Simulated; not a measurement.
**The series with 17 electrons, Cl to U⁷⁵⁺**

One table from this session's results is given with a row withheld; the runs are named, their logs left out.

Program: a radial shooting solver on a logarithmic mesh, Libxc functionals. Level of theory: scalar-relativistic Kohn-Sham, SCAN, spin-unpolarised, spherical densities, finite nucleus. These are calculated values, not measurements, unless marked.

## The system

```
electrons     : 17
ions          : Cl, Ti⁵⁺, Co¹⁰⁺, Ge¹⁵⁺, Rb²⁰⁺, Mo²⁵⁺, Ag³⁰⁺, Te³⁵⁺, La⁴⁰⁺, Sm⁴⁵⁺, Ho⁵⁰⁺, Hf⁵⁵⁺, Ir⁶⁰⁺, Pb⁶⁵⁺, Fr⁷⁰⁺, U⁷⁵⁺
configuration : [Ne] 3s2 3p5
```

Outer shells as boxes (Hund's rule):

[Ne] 3s2 3p5
```
[Ne] core
3s [↑↓]
3p [↑↓][↑↓][↑ ]
```

Set-up of the first run:

Settings of this run:

```text
Z 17
configuration [Ne] 3s2 3p5
relativity scalar-relativistic
functional scan,scan
spin unpolarised
nucleus finite rms 3.3654 fm
c 137.035999084
```

Steps of the session up to this table: Cl; Ti⁵⁺; Co¹⁰⁺; Ge¹⁵⁺; Rb²⁰⁺; Mo²⁵⁺; Ag³⁰⁺; Te³⁵⁺; La⁴⁰⁺; Sm⁴⁵⁺; Ho⁵⁰⁺; Hf⁵⁵⁺; Ir⁶⁰⁺; Pb⁶⁵⁺; Fr⁷⁰⁺; U⁷⁵⁺.

One of the session's tables, all rows but one given; the rest of the session is left out.

| ion | E (hartree) | ε(1s) (eV) | ε(2p) (eV) | ε(3s) (eV) | ε(3p) (eV) |
| --- | --- | --- | --- | --- | --- |
| Cl | -461.65365 | -2765.9 | -194.84 | -21.643 | -8.924 |
| Ti⁵⁺ | -846.86006 | -4970.9 | -531.06 | -137.23 | -111.11 |
| Co¹⁰⁺ | -1355.26736 | -7884.0 | -1044.1 | -333.74 | -293.22 |
| Ge¹⁵⁺ | -1988.51583 | -11515.3 | -1731.8 | -609.58 | -553.06 |
| Rb²⁰⁺ | -2748.92644 | -15880.9 | -2594.9 | -965.65 | -890.70 |
| Mo²⁵⁺ | -3639.41399 | -21001 | -3635.3 | -1403.6 | -1306.8 |
| Ag³⁰⁺ | -4663.50338 | -26901 | -4855.4 | -1925.8 | -1802.2 |
| Te³⁵⁺ | -5825.38800 | -33612 | -6258.1 | -2535.0 | -2378.1 |
| La⁴⁰⁺ | -7130.0451 | -41168 | -7846.6 | -3234.7 | -3035.9 |
| Sm⁴⁵⁺ | -8583.3019 | -49614 | -9624.8 | -4029.1 | -3777.2 |
| Ho⁵⁰⁺ | -10192.0887 | -59001 | -11596.9 | -4923.0 | -4603.7 |
| Hf⁵⁵⁺ | -11964.5174 | -69390 | -13767.6 | -5922.6 | -5517.5 |
| Ir⁶⁰⁺ | -13910.3228 | -80857 | -16142.1 | -7035.1 | -6520.8 |
| Pb⁶⁵⁺ | ? | ? | ? | ? | ? |
| Fr⁷⁰⁺ | -18369.9393 | -107398 | -21526 | -9635.4 | -8806.2 |
| U⁷⁵⁺ | -20914.2055 | -122715 | -24549 | -11147.1 | -10094.0 |

**Question.** Estimate the row for Pb⁶⁵⁺.

As computed: E (hartree): -16040.9313; ε(1s) (eV): -93491; ε(2p) (eV): -18726.2; ε(3s) (eV): -8269.2; ε(3p) (eV): -7616.1. In the column «E (hartree)» it lies between Fr⁷⁰⁺ (-18369.9393) and Ir⁶⁰⁺ (-13910.3228).

The configuration is held, so it need not be the ground state of every ion.

Cost: 16 timed runs behind this took 0.06 to 0.08 s of wall time each (median 0.07 s), on one thread (processor not recorded).
